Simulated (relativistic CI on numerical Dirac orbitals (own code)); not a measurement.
# Lv³⁺: one ion under different settings, part 2 of 2

How much do the settings matter for Lv³⁺? One ion, several inputs.

Calculated with an in-house relativistic CI code, version 3; Dirac-Coulomb-Breit CI, KLI orbitals optimised for each configuration. Earlier steps stand in the parts before.

## Step 6: Start potential bare, potential mixing 0.9

Settings, as recorded:

```ini
atom Lv  Z=116  charge=3  electrons=113
nucleus A=293  rms_radius_fm=6.1226
hamiltonian dirac-coulomb  breit=on  qed=on  c_scale=1
orbitals kli  potential=per-configuration
slater_scale 1
correlation none
mixing on
grid step=0.0125 r_max=98.4
scf mixing=0.9 start=bare max_iterations=150 tolerance=2e-08 node_fill=0.05
configurations
  [Rn] 5f14 6d10 7s2 7p
  [Rn] 5f14 6d10 7s2 7d
  [Rn] 5f14 6d10 7s 7p2
  [Rn] 5f14 6d10 7s2 8s
  [Rn] 5f14 6d10 7s2 7f
end
```

Results of the run:

```text
{
  "status": "converged",
  "levels [i, E_cm, J2, conf, term, w_term]": [
    [0, 0, 1, "7s2 7p", "2P*", 1],
    [1, 78487.246, 3, "7s2 7p", "2P*", 1],
    [2, 92429.985, 1, "7s 7p2", "4P", 0.6605],
    [3, 150626.73, 1, "7s2 8s", "2S", 0.982],
    [4, 150745.9, 3, "7s 7p2", "4P", 0.8636],
    [5, 159679.39, 5, "7s2 7d", "2D", 0.3701],
    [6, 165139.14, 3, "7s2 7d", "2D", 0.8155],
    [7, 177620.97, 5, "7s2 7d", "2D", 0.6187],
    "... 7 more rows left out ..."
  ],
  "total_energy [Ha]": -52048.050403,
  "n_levels_all": 15,
  "overlap": 3.53019e-11,
  "scf_iterations": [12, 12, 12, 12, 15],
  "orbital_energies [Ha]": {"1s": -7745.72, "2s": -1602.77, "2p1/2": -1568.39, "2p3/2": -1080.25, "3s": -434.157, "3p1/2": -415.945, "3p3/2": -297.238, "3d3/2": -267.452, "3d5/2": -248.168, "4s": -127.404, "4p1/2": -118.162, "4p3/2": -83.8932, "4d3/2": -69.3036, "4d5/2": -63.9952, "4f5/2": -44.9448, "4f7/2": -43.3663, "5s": -35.1576, "5p1/2": -30.9051, "5p3/2": -20.9157, "5d3/2": -14.6614, "5d5/2": -13.2877, "5f5/2": -5.82742, "5f7/2": -5.51846, "6s": -8.03541, "6p1/2": -6.41344, "6p3/2": -4.12808, "6d3/2": -2.19776, "6d5/2": -1.99063, "7s": -1.85553, "7p1/2": -1.43221, "7p3/2": -1.1003},
  "configurations [conf, odd, states, E_av_Ha, breit_Ha, qed_Ha]": [
    ["7s2 7p", 1, 6, -52204.4701, 92.09, 64.57],
    ["7s2 7d", 0, 10, -52203.93213, 92.09, 64.57],
    ["7s 7p2", 0, 30, -52203.81157, 92.09, 64.57],
    ["7s2 8s", 0, 2, -52204.01721, 92.09, 64.57],
    ["7s2 7f", 1, 14, -52203.61694, 92.09, 64.57]
  ],
  "scf_steps of the first configuration [iteration, E_Ha, residual, outer_eigenvalue_Ha]": [
    [1, -46442.23084, 25.9, -143.3],
    [2, -50391.67244, 15.9, -4.613],
    [3, -51761.97085, 8.57, -6.988],
    [4, -52195.64418, 1.42, -1.265],
    [5, -52203.79251, 0.475, -1.015],
    [6, -52204.4738, 0.0434, -1.112],
    [7, -52204.47032, 0.0015, -1.101],
    [8, -52204.47009, 0.000122, -1.1],
    [9, -52204.47014, 0.000189, -1.1],
    [10, -52204.4701, 8.03e-06, -1.1],
    [11, -52204.4701, 6.25e-07, -1.1],
    [12, -52204.4701, 8.98e-09, -1.1]
  ]
}
```

Run time: 1.1 s. Hardware: 1 thread, shared host.

## Step 7: Breit term off

Settings, as recorded:

```ini
atom Lv  Z=116  charge=3  electrons=113
nucleus A=293  rms_radius_fm=6.1226
hamiltonian dirac-coulomb  breit=off  qed=on  c_scale=1
orbitals kli  potential=per-configuration
slater_scale 1
correlation none
mixing on
grid step=0.0125 r_max=98.4
scf mixing=0.4 start=green max_iterations=150 tolerance=2e-08 node_fill=0.05
configurations
  [Rn] 5f14 6d10 7s2 7p
  [Rn] 5f14 6d10 7s2 7d
  [Rn] 5f14 6d10 7s 7p2
  [Rn] 5f14 6d10 7s2 8s
  [Rn] 5f14 6d10 7s2 7f
end
```

Results of the run:

```text
{
  "status": "converged",
  "levels [i, E_cm, J2, conf, term, w_term]": [
    [0, 0, 1, "7s2 7p", "2P*", 1],
    [1, 79598.008, 3, "7s2 7p", "2P*", 1],
    [2, 91849.283, 1, "7s 7p2", "4P", 0.6578],
    [3, 151263.92, 3, "7s 7p2", "4P", 0.866],
    [4, 151652.36, 1, "7s2 8s", "2S", 0.9815],
    [5, 160428.67, 5, "7s 7p2", "2D", 0.3711],
    [6, 166154.6, 3, "7s2 7d", "2D", 0.8085],
    [7, 178590.07, 5, "7s2 7d", "2D", 0.6357],
    "... 7 more rows left out ..."
  ],
  "total_energy [Ha]": -52140.141547,
  "n_levels_all": 15,
  "overlap": 3.52993e-11,
  "scf_iterations": [13, 13, 13, 13, 15],
  "orbital_energies [Ha]": {"1s": -7745.72, "2s": -1602.77, "2p1/2": -1568.39, "2p3/2": -1080.25, "3s": -434.157, "3p1/2": -415.945, "3p3/2": -297.238, "3d3/2": -267.452, "3d5/2": -248.168, "4s": -127.404, "4p1/2": -118.162, "4p3/2": -83.8932, "4d3/2": -69.3036, "4d5/2": -63.9952, "4f5/2": -44.9448, "4f7/2": -43.3663, "5s": -35.1576, "5p1/2": -30.9051, "5p3/2": -20.9157, "5d3/2": -14.6614, "5d5/2": -13.2877, "5f5/2": -5.82742, "5f7/2": -5.51846, "6s": -8.03541, "6p1/2": -6.41344, "6p3/2": -4.12808, "6d3/2": -2.19776, "6d5/2": -1.99063, "7s": -1.85553, "7p1/2": -1.43221, "7p3/2": -1.1003},
  "configurations [conf, odd, states, E_av_Ha, breit_Ha, qed_Ha]": [
    ["7s2 7p", 1, 6, -52204.4701, 0, 64.57],
    ["7s2 7d", 0, 10, -52203.93213, 0, 64.57],
    ["7s 7p2", 0, 30, -52203.81157, 0, 64.57],
    ["7s2 8s", 0, 2, -52204.01721, 0, 64.57],
    ["7s2 7f", 1, 14, -52203.61694, 0, 64.57]
  ],
  "scf_steps of the first configuration [iteration, E_Ha, residual, outer_eigenvalue_Ha]": [
    [1, -52113.24331, 3.86, -1.903],
    [2, -52193.12228, 1.79, -1.283],
    [3, -52203.19093, 0.582, -1.117],
    [4, -52204.42711, 0.146, -1.122],
    [5, -52204.46445, 0.0377, -1.106],
    [6, -52204.46659, 0.0124, -1.098],
    [7, -52204.47187, 0.00867, -1.102],
    [8, -52204.47023, 0.000795, -1.101],
    [9, -52204.47011, 5.17e-05, -1.1],
    [10, -52204.4701, 7.1e-06, -1.1],
    [11, -52204.4701, 6.27e-07, -1.1],
    [12, -52204.4701, 5.99e-08, -1.1],
    [13, -52204.4701, 8.72e-10, -1.1]
  ]
}
```

Run time: 0.9 s. Hardware: 1 thread, shared host.

## Step 8: Tolerance 0.05

Settings, as recorded:

```ini
atom Lv  Z=116  charge=3  electrons=113
nucleus A=293  rms_radius_fm=6.1226
hamiltonian dirac-coulomb  breit=on  qed=on  c_scale=1
orbitals kli  potential=per-configuration
slater_scale 1
correlation none
mixing on
grid step=0.0125 r_max=98.4
scf mixing=0.4 start=green max_iterations=70 tolerance=0.05 node_fill=0.05
configurations
  [Rn] 5f14 6d10 7s2 7p
  [Rn] 5f14 6d10 7s2 7d
  [Rn] 5f14 6d10 7s 7p2
  [Rn] 5f14 6d10 7s2 8s
  [Rn] 5f14 6d10 7s2 7f
end
```

Results of the run:

```text
{
  "status": "converged",
  "levels [i, E_cm, J2, conf, term, w_term]": [
    [0, 0, 1, "7s2 7p", "2P*", 1],
    [1, 77656.873, 3, "7s2 7p", "2P*", 1],
    [2, 92989.024, 1, "7s 7p2", "4P", 0.6633],
    [3, 149633.39, 1, "7s2 8s", "2S", 0.9827],
    [4, 150419.89, 3, "7s 7p2", "4P", 0.8619],
    [5, 159198.86, 5, "7s2 7d", "2D", 0.3822],
    [6, 164519.55, 3, "7s2 7d", "2D", 0.8184],
    [7, 177111.84, 5, "7s2 7d", "2D", 0.6063],
    "... 7 more rows left out ..."
  ],
  "total_energy [Ha]": -52047.989652,
  "n_levels_all": 15,
  "overlap": 3.52958e-11,
  "scf_iterations": [5, 5, 5, 5, 5],
  "orbital_energies [Ha]": {"1s": -7748.13, "2s": -1603.16, "2p1/2": -1569.12, "2p3/2": -1080.43, "3s": -434.128, "3p1/2": -415.955, "3p3/2": -297.203, "3d3/2": -267.328, "3d5/2": -248.044, "4s": -127.457, "4p1/2": -118.223, "4p3/2": -83.9572, "4d3/2": -69.3479, "4d5/2": -64.0422, "4f5/2": -44.9735, "4f7/2": -43.3993, "5s": -35.2502, "5p1/2": -31.0001, "5p3/2": -20.9983, "5d3/2": -14.7373, "5d5/2": -13.3606, "5f5/2": -5.8928, "5f7/2": -5.5828, "6s": -8.08567, "6p1/2": -6.46045, "6p3/2": -4.15917, "6d3/2": -2.21915, "6d5/2": -2.00959, "7s": -1.86742, "7p1/2": -1.44184, "7p3/2": -1.10637},
  "configurations [conf, odd, states, E_av_Ha, breit_Ha, qed_Ha]": [
    ["7s2 7p", 1, 6, -52204.46445, 92.12, 64.59],
    ["7s2 7d", 0, 10, -52203.92607, 92.12, 64.59],
    ["7s 7p2", 0, 30, -52203.80547, 92.12, 64.59],
    ["7s2 8s", 0, 2, -52204.01147, 92.12, 64.59],
    ["7s2 7f", 1, 14, -52203.60766, 92.11, 64.59]
  ],
  "scf_steps of the first configuration [iteration, E_Ha, residual, outer_eigenvalue_Ha]": [
    [1, -52113.24331, 3.86, -1.903],
    [2, -52193.12228, 1.79, -1.283],
    [3, -52203.19093, 0.582, -1.117],
    [4, -52204.42711, 0.146, -1.122],
    [5, -52204.46445, 0.0377, -1.106]
  ]
}
```

Wall time 0.65 s (1 thread, shared host).

This setting is unsound; the numbers are not properties of the ion.

## Step 9: Comparison

What follows sums up all 2 parts.

| setting | total energy less usual (Ha) | largest shift of a level among the lowest eight of both runs, same label and place (cm⁻¹) | SCF iterations | time | lowest level | kind of change |
| --- | --- | --- | --- | --- | --- | --- |
| usual | 0 | 0 | 67 | 1 s | 7p 2P°1/2 | - |
| nuclear radius 7.9594, iteration limit 30 | 82.9 | 1720 | 67 | 1 s | 7p 2P°1/2 | unphysical constant |
| grid step 0.03, Breit term off | -92.1 | 1110 | 67 | 0.4 s | 7p 2P°1/2 | model term |
| start potential bare, potential mixing 0.9 | 0 | 0 | 63 | 1.1 s | 7p 2P°1/2 | numerical |
| Breit term off | -92.1 | 1110 | 67 | 0.9 s | 7p 2P°1/2 | model term |
| tolerance 0.05 | 0.0608 | 993 | 25 | 0.65 s | 7p 2P°1/2 | unsound |

## Step 10: Summary of results

| quantity | value |
| --- | --- |
| lowest level, usual settings | 7p 2P°1/2 |
| total energy | -52048.0504 Ha |
| first excitation | 78487 cm⁻¹ |
| runs without a result | 1 |

In words: Among the runs whose levels can be followed, they move most under «nuclear radius 7.9594, iteration limit 30» (unphysical constant), by up to 1720 cm⁻¹. No visible change in the result comes from «start potential bare, potential mixing 0.9». Only the listed configurations are in the model. Near neutrality, missing correlation can shift configurations against each other by thousands of cm⁻¹. The first configuration was taken from a lighter ion with as many electrons.
